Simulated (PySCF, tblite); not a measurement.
# C5H10GeSi+ (doublet): geometry, infrared bands and EPR parameters

Aim: predict the infrared bands and EPR parameters of C5H10GeSi+ (doublet) (`[SiH3]/[C+]=[C]\[GeH2][CH]1CC1`).

Programs: tblite 0.8.0 and PySCF 2.14.0, with density-fitted response routines of our own. Each step states its level of theory. These are calculated values for one molecule in the gas phase, unless marked as measured. Atoms are numbered from 0 throughout.

## (1) The molecule as given

17 atoms, charge 1, multiplicity 2; geometry from: force field or distance geometry start.

Bonds of the start (Å): Si0–C1 1.82, C1–C2 1.29, C2–Ge3 1.93, Ge3–C4 1.97, C4–C5 1.51, C5–C6 1.51, C6–C4 1.52, Si0–H7 1.48, Si0–H8 1.47, Si0–H9 1.46, Ge3–H10 1.55, Ge3–H11 1.54, C4–H12 1.11, C5–H13 1.12, C5–H14 1.11, C6–H15 1.10, C6–H16 1.12.

## (2) Relaxing the molecule with GFN2-xTB

The job: settings as JSON, then the geometry in Å.

```
{"job": {"kind": "relax", "xc": "GFN2-xTB", "basis": "xTB"}, "charge": 1, "multiplicity": 2}
Si     3.178100     0.217500    -0.054200
C      1.875900    -0.791700    -0.836600
C      0.951100    -1.521600    -1.370600
Ge    -0.867100    -0.868900    -1.378800
C     -1.433000    -0.589500     0.484700
C     -0.905600     0.695900     1.087300
C     -2.357900     0.602000     0.669200
H      2.570600     1.054700     1.003500
H      3.789400     1.083700    -1.068400
H      4.190200    -0.654600     0.540900
H     -1.797500    -1.921200    -2.044300
H     -0.934700     0.456200    -2.152600
H     -1.570200    -1.428100     1.199100
H     -0.279200     1.336400     0.421700
H     -0.744600     0.660000     2.189900
H     -2.609200     1.181900    -0.227900
H     -3.063400     0.499100     1.527200
```

Run with:

```bash
$ OMP_NUM_THREADS=1 python probes_run.py task.json out
```

One launch serves the whole session: the jobs run in the order shown.

Output:

```text
step      E/eV     max force
  0    -512.22904    5.224
  1    -512.26138    8.623
  2    -512.59428    1.216
  3    -512.65504    1.102
  4    -512.77203    0.898
  5    -512.81532    0.716
  6    -512.88515    0.462
  7    -512.90193    0.363
  8    -512.91842    0.313
  9    -512.93078    0.230
 10    -512.94162    0.226
 11    -512.95233    0.360
 12    -512.96472    0.412
 13    -512.98076    0.334
 14    -513.00361    0.441
 15    -513.02991    0.418
 16    -513.04965    0.370
 17    -513.07140    0.428
 18    -513.08659    0.384
 19    -513.10310    0.460
 20    -513.11662    0.351
 21    -513.12810    0.258
 22    -513.13576    0.232
 23    -513.14357    0.220
 24    -513.15169    0.245
 25    -513.15854    0.206
 26    -513.16345    0.178
 27    -513.16725    0.162
 28    -513.17170    0.205
 29    -513.17796    0.260
 30    -513.18558    0.224
 31    -513.19317    0.218
 32    -513.20003    0.218
 33    -513.20714    0.251
 34    -513.21499    0.234
 35    -513.22235    0.260
 36    -513.22925    0.259
 37    -513.23652    0.223
 38    -513.24454    0.239
 39    -513.25263    0.271
 40    -513.25947    0.252
 41    -513.26355    0.211
 42    -513.26688    0.193
 43    -513.26903    0.102
 44    -513.27055    0.092
 45    -513.27179    0.116
 46    -513.27422    0.179
 47    -513.27701    0.192
 48    -513.28056    0.189
 49    -513.28351    0.179
 50    -513.28565    0.132
 51    -513.28733    0.113
 52    -513.28886    0.110
 53    -513.29056    0.105
 54    -513.29263    0.139
 55    -513.29521    0.156
 56    -513.29867    0.186
 57    -513.30310    0.181
 58    -513.30710    0.208
 59    -513.31051    0.143
 60    -513.31255    0.112
 61    -513.31417    0.101
 62    -513.31568    0.108
 63    -513.31833    0.139
 64    -513.32098    0.152
 65    -513.32318    0.146
 66    -513.32479    0.097
 67    -513.32615    0.073
 68    -513.32743    0.081
 69    -513.32890    0.109
 70    -513.33099    0.135
 71    -513.33423    0.172
 72    -513.33902    0.192
 73    -513.34392    0.141
 74    -513.34701    0.185
 75    -513.34837    0.087
 76    -513.34938    0.080
 77    -513.35046    0.078
 78    -513.35302    0.087
 79    -513.35514    0.094
 80    -513.35749    0.101
 81    -513.35877    0.093
 82    -513.35996    0.109
 83    -513.36147    0.111
 84    -513.36325    0.091
 85    -513.36492    0.140
 86    -513.36674    0.149
 87    -513.36889    0.133
 88    -513.37115    0.170
 89    -513.37282    0.171
 90    -513.37382    0.124
 91    -513.37435    0.061
 92    -513.37484    0.079
 93    -513.37532    0.084
 94    -513.37580    0.084
 95    -513.37639    0.082
 96    -513.37711    0.074
 97    -513.37771    0.052
 98    -513.37808    0.044
 99    -513.37833    0.043
100    -513.37865    0.050
101    -513.37910    0.058
102    -513.37960    0.051
103    -513.38001    0.057
104    -513.38030    0.041
105    -513.38058    0.038
106    -513.38084    0.033
107    -513.38106    0.034
108    -513.38128    0.035
109    -513.38155    0.045
110    -513.38186    0.048
111    -513.38217    0.041
112    -513.38246    0.040
113    -513.38282    0.051
114    -513.38326    0.052
115    -513.38367    0.042
116    -513.38392    0.028
117    -513.38407    0.034
118    -513.38424    0.044
119    -513.38450    0.053
120    -513.38486    0.047
121    -513.38524    0.047
122    -513.38561    0.046
123    -513.38598    0.051
124    -513.38629    0.065
125    -513.38652    0.039
126    -513.38672    0.042
127    -513.38701    0.046
128    -513.38759    0.086
129    -513.38871    0.101
130    -513.39031    0.145
131    -513.39189    0.094
132    -513.39288    0.075
133    -513.39355    0.066
134    -513.39417    0.078
135    -513.39537    0.065
136    -513.39588    0.051
137    -513.39642    0.040
138    -513.39681    0.035
139    -513.39721    0.042
140    -513.39747    0.050
141    -513.39785    0.072
142    -513.39820    0.049
143    -513.39867    0.045
144    -513.39910    0.071
145    -513.39975    0.081
146    -513.40046    0.070
147    -513.40105    0.053
148    -513.40136    0.035
149    -513.40155    0.029
150    -513.40171    0.032
151    -513.40189    0.029
152    -513.40206    0.031
153    -513.40218    0.024
154    -513.40225    0.028
155    -513.40230    0.027
156    -513.40237    0.022
157    -513.40245    0.019
158    -513.40252    0.019
159    -513.40260    0.018
160    -513.40269    0.027
161    -513.40282    0.027
162    -513.40299    0.029
163    -513.40312    0.025
164    -513.40319    0.018
165    -513.40323    0.014
166    -513.40326    0.013
167    -513.40328    0.009
```

Hardware: 1 thread of AMD EPYC 9R45, shared host.

Step by step: (not every step is listed)

```
step  energy from step 0 (eV)  largest force (eV/Å)
   0                   0.0000                5.2240
   1                  -0.0323                8.6231
   2                  -0.3652                1.2163
   3                  -0.4260                1.1019
   4                  -0.5430                0.8982
   5                  -0.5863                0.7158
   6                  -0.6561                0.4624
   7                  -0.6729                0.3627
   8                  -0.6894                0.3128
  23                  -0.9145                0.2198
  38                  -1.0155                0.2389
  53                  -1.0615                0.1052
  68                  -1.0984                0.0814
  83                  -1.1324                0.1112
  98                  -1.1490                0.0436
 113                  -1.1538                0.0510
 128                  -1.1585                0.0864
 143                  -1.1696                0.0455
 158                  -1.1735                0.0191
 162                  -1.1739                0.0291
 163                  -1.1741                0.0248
 164                  -1.1741                0.0176
 165                  -1.1742                0.0136
 166                  -1.1742                0.0133
 167                  -1.1742                0.0095
```

Distances of close pairs at the start and the end, largest changes first:

```
   bond  before (Å)  after (Å)  change (Å)
  C1–C2       1.294      1.214      -0.079
Ge3–H10       1.554      1.497      -0.057
 Si0–C1       1.824      1.879      +0.055
 Ge3–C4       1.967      2.019      +0.052
  C4–C5       1.514      1.476      -0.038
Ge3–H11       1.536      1.498      -0.038
 C5–H14       1.115      1.081      -0.034
 C6–H16       1.116      1.082      -0.034
```

The next job starts from the end point, and lists it.

## (3) Infrared spectrum with GFN2-xTB

The job: settings as JSON, then the geometry in Å.

```
{"job": {"kind": "ir", "xc": "GFN2-xTB", "basis": "xTB"}, "charge": 1, "multiplicity": 2}
Si     4.200887    -0.265484    -0.397919
C      2.326241    -0.298543    -0.526100
C      1.126893    -0.329647    -0.711687
Ge    -0.718492    -0.406731    -1.188212
C     -1.564939    -0.294660     0.641755
C     -1.924276     1.023006     1.201468
C     -2.998528     0.121571     0.623382
H      4.303120     0.582311     0.807116
H      4.766443     0.411090    -1.562923
H      4.588061    -1.665809    -0.268775
H     -1.042279    -1.717464    -1.835037
H     -1.116893     0.803648    -1.976615
H     -1.235863    -1.087397     1.301686
H     -1.726114     1.923719     0.634051
H     -1.851441     1.163794     2.270334
H     -3.462679     0.468806    -0.290713
H     -3.677137    -0.420179     1.268278
```

Output:

```text
mode    cm-1     km/mol
  1      10.0      1.28
  2      30.9      0.51
  3      51.2      1.48
  4     104.3      4.52
  5     132.2      8.84
  6     189.9      2.85
  7     195.1      0.67
  8     246.6      0.15
  9     282.8      3.91
 10     309.5      8.87
 11     368.4      4.20
 12     411.5    102.05
 13     442.7    193.54
 14     475.2    101.91
 15     520.8     24.30
 16     590.8     36.84
 17     612.1     97.14
 18     687.4    338.98
 19     725.5     80.38
 20     733.8    132.66
 21     749.9    140.66
 22     773.1    126.09
 23     783.3     39.58
 24     871.3     22.66
 25     933.5     58.17
 26     967.9     20.35
 27    1001.3     20.41
 28    1034.3     48.77
 29    1047.8      6.59
 30    1104.6     78.38
 31    1126.6    322.61
 32    1300.3     13.85
 33    1400.7     23.90
 34    1439.3     21.04
 35    1993.5     78.13
 36    2056.2    257.70
 37    2091.9     75.32
 38    2125.3    195.47
 39    2283.5    162.53
 40    2318.1    109.82
 41    3025.5      7.98
 42    3043.1      1.76
 43    3050.3     23.77
 44    3074.2      9.75
 45    3092.2     11.40
```

Which atoms move in the most intense modes:

```
cm⁻¹  km/mol                                   atoms
 443   193.5              H10 25 %, H7 21 %, H8 14 %
 687   339.0               H7 41 %, H9 30 %, H8 14 %
 734   132.7      H8 32 %, C2 14 %, H9 14 %, C1 12 %
 750   140.7  H16 18 %, H14 17 %, H15 16 %, H13 15 %
1127   322.6             H12 47 %, C4 17 %, H13 13 %
2056   257.7                      H10 55 %, H11 43 %
2125   195.5                                 H7 88 %
2284   162.5                                 H8 95 %
```

## (4) g tensor and hyperfine couplings: B3LYP/def2-TZVP-core+pcH-1

The job, as its differences from that of step 3:

```diff
@@ -1,2 +1,2 @@
-{"job": {"kind": "ir", "xc": "GFN2-xTB", "basis": "xTB"}, "charge": 1, "multiplicity": 2}
+{"job": {"kind": "epr", "basis": "pcH-1"}, "charge": 1, "multiplicity": 2}
 Si     4.200887    -0.265484    -0.397919
```

Level: UKS B3LYP, def2-TZVP-core on Ge, pcH-1 on C H Si, non-relativistic, mean-field spin-orbit, GIAO.

Output:

```text
UKS, coarse grid
  cycle   1  E = -2562.59107064  |g| = 1.36e+00
  cycle   2  E = -2562.38309984  |g| = 1.09e+00
  cycle   3  E = -2562.51765134  |g| = 6.03e-01
  cycle   4  E = -2562.63431560  |g| = 3.37e-01
  cycle   5  E = -2562.70631192  |g| = 7.31e-02
  cycle   6  E = -2562.70846885  |g| = 5.71e-02
  cycle   7  E = -2562.71028010  |g| = 7.19e-03
  cycle   8  E = -2562.71031708  |g| = 4.14e-03
  cycle   9  E = -2562.71033264  |g| = 1.97e-03
  cycle  10  E = -2562.71033527  |g| = 7.84e-04
UKS, final grid
  cycle   1  E = -2562.71033361  |g| = 1.20e-03
  cycle   2  E = -2562.71032910  |g| = 2.86e-03
  cycle   3  E = -2562.71033449  |g| = 6.92e-04
  cycle   4  E = -2562.71033481  |g| = 1.50e-04
  cycle   5  E = -2562.71033491  |g| = 1.18e-04
  cycle   6  E = -2562.71033495  |g| = 5.40e-05
  cycle   7  E = -2562.71033496  |g| = 4.33e-05
  cycle   8  E = -2562.71033497  |g| = 1.91e-05
E = -2562.71033497 Eh   <S^2> = 0.7553 (exact 0.7500)
g shifts (ppm)      1          2          3
  rmc          -159       -159       -159
  gc              8         18         12
  oz_so         520       9191      22548
  total         370       9050      22401
hyperfine (MHz)  atom isotope    a_iso     a_fc   dipolar eigenvalues
    0  29Si      17.01      17.03     -3.28      0.79      2.49
    1   13C      14.55      14.26    -25.33    -22.29     47.62
    2   13C      30.95      29.84    -21.36    -18.05     39.42
    3  73Ge       7.48       7.49    -11.86      5.54      6.32
    4   13C      30.89      30.70    -26.51    -24.19     50.69
    5   13C      -6.57      -6.62     -9.11     -6.62     15.74
    6   13C       3.75       3.73    -18.07    -16.50     34.56
    7    1H      70.33      70.32     -1.93      0.20      1.74
    8    1H      36.37      36.37     -1.35     -0.81      2.15
    9    1H      -1.65      -1.65     -1.26     -0.87      2.13
   10    1H      35.33      35.30     -1.93     -0.57      2.51
   11    1H      14.42      14.39     -2.14     -0.35      2.49
   12    1H      -4.63      -4.66    -11.51     -1.37     12.87
   13    1H      47.95      47.94     -4.03     -3.27      7.30
   14    1H      -5.03      -5.03     -5.05     -1.62      6.66
   15    1H      15.96      15.93     -7.59     -4.59     12.18
   16    1H       5.69       5.70     -8.91     -3.02     11.93
```

It took 2.7 min on 1 thread of AMD EPYC 9R45, shared host; peak memory 1.4 GiB.

Principal g values 2.00269, 2.01137, 2.02472; g(iso) = 2.01293, against 2.00232 for a free electron.

Hyperfine couplings; where a row names several nuclei, a(iso) is their mean (it holds for fast rotation or exchange) and the dipolar term the largest among them:

```
    nuclei  isotope  a(iso) (MHz)  a(iso) (G, at g = 2.0023)  largest dipolar term (MHz)
H7, H8, H9       1H          35.0                       12.5                         2.2
  H13, H15       1H          32.0                       11.4                        12.2
        C2      13C          31.0                       11.0                        39.4
        C4      13C          30.9                       11.0                        50.7
  H10, H11       1H          24.9                        8.9                         2.5
       Si0     29Si          17.0                        6.1                        -3.3
        C1      13C          14.6                        5.2                        47.6
       Ge3     73Ge           7.5                        2.7                       -11.9
       H12       1H          -4.6                       -1.7                        12.9
    C5, C6      13C          -1.4                       -0.5                        34.6
  H14, H16       1H           0.3                        0.1                        11.9
```

Mulliken spin populations:

Si0 -0.01; C1 0.25; C2 0.18; Ge3 0.05; C4 0.22; C5 0.07; C6 0.17; H7 0.03; H8 0.02; H9 0.00; H10 0.02; H11 0.01; H12 -0.01; H13 0.02; H14 0.00; H15 0.00; H16 0.00

In first order the couplings over 0.8 MHz of 1H give 72 distinct lines over 79.7 G, if the averaged nuclei exchange fast; the same motion can average rows kept apart here too.

The fields below are evaluated on a grid from the run's orbitals.

ELF in a plane through or near 7 of the atoms.

Ten even steps from ' ' (0.00) to '@' (1.00):
```
                                                        
                                                        
                                                        
                                  ::::                  
        ..##@@@@--              **@@@@%%                
        ++@@@@@@##              %%@@@@@@..              
        ++@@@@@@**            ..**@@@@%%                
        --@@@@@@::  ....      --******==..              
      ......--::++**++==--    **@@%%**##++--            
      ..--..++..@@::####**--..**++++**--++==..          
      ::==..::--@@####--==##--####++**--**--            
      ..--==::==##++%%..**++::..**++==%%%%==            
          ....  --==****%%..##**::..  ++%%--            
                  ..----::::::..--..    ..              
                        ..==**##++..                    
                          **@@@@++..                    
                          --####::                      
                                                        
                                                        
                                                        
```
The map spans 15.0 Å across and 10.3 Å up, centred on the molecule. Atoms in the plane (x, y in Å): Si0 (-4.2, 0.3), C1 (-2.4, -0.2), C2 (-1.3, -0.6), Ge3 (0.5, -1.4), C6 (3.1, 0.0), H7 (-4.0, 1.8), H14 (2.3, 2.2).

log10 of the density (e/Å³) in the same plane.

Ten even steps from '0' (-4.0) to '9' (2.2):
```
0000000000000000000000000000
0000000000000000000000000000
0000000000000000000000000000
0000112110000001122210000000
0001233321000012344321000000
0012345432110023456431000000
0012356543221123566532100000
0023456544333234566543210000
0123457555544345666654310000
0124569666665445666765320000
0124556569776556666765320000
0123455556676676555654310000
0012333344556698544443210000
0001222233444576543332100000
0000111122334555432211000000
0000000001123454432100000000
0000000000012333221000000000
0000000000001122110000000000
0000000000000011000000000000
0000000000000000000000000000
```
The map spans 15.0 Å across and 10.3 Å up, centred on the molecule. Atoms in the plane (x, y in Å): Si0 (-4.2, 0.3), C1 (-2.4, -0.2), C2 (-1.3, -0.6), Ge3 (0.5, -1.4), C6 (3.1, 0.0), H7 (-4.0, 1.8), H14 (2.3, 2.2).

On the surface of density 0.002 e/bohr³ the electrostatic potential runs from 3.22 to 5.31 V.

The spin density lies nearest to C1, C2, C4 about 20 % each; C6 12 %.

## (5) Outcome

| quantity | value |
| --- | --- |
| strongest single infrared mode (GFN2-xTB) | 687 cm⁻¹, 339 km/mol |
| zero-point energy (GFN2-xTB) | 71.2 kcal/mol |
| g(iso) (B3LYP) | 2.01293 |
| ⟨S²⟩ | 0.755 (exact 0.75) |
| largest a(iso) (averaged by class) | 1H on H7, H8, H9, 35.0 MHz |

The optimisation took 167 steps and gained 1.174 eV; among the close pairs (by a distance rule), C1–C2 changed most, from 1.294 to 1.214 Å. All 45 modes are real, so the xTB geometry is a minimum. The strongest single mode, at 687 cm⁻¹, moves mainly H7 and H9. GFN2-xTB is a fitted tight-binding method: band positions and strengths are rough. Its intensities can rank the bands wrongly. The largest spin populations lie on C1 (0.25 e), C4 (0.22 e). The isotropic g lies 10.6 ppt above the free-electron value. The hyperfine terms hold no scalar relativity, which the heavier nuclei need. These values are for one conformer; the search (at its own cheap level) found 2 more, at 0.02, 1.79 kcal/mol (those within 0.05 may be mirror or relabelled copies), and measured spectra average over such forms.
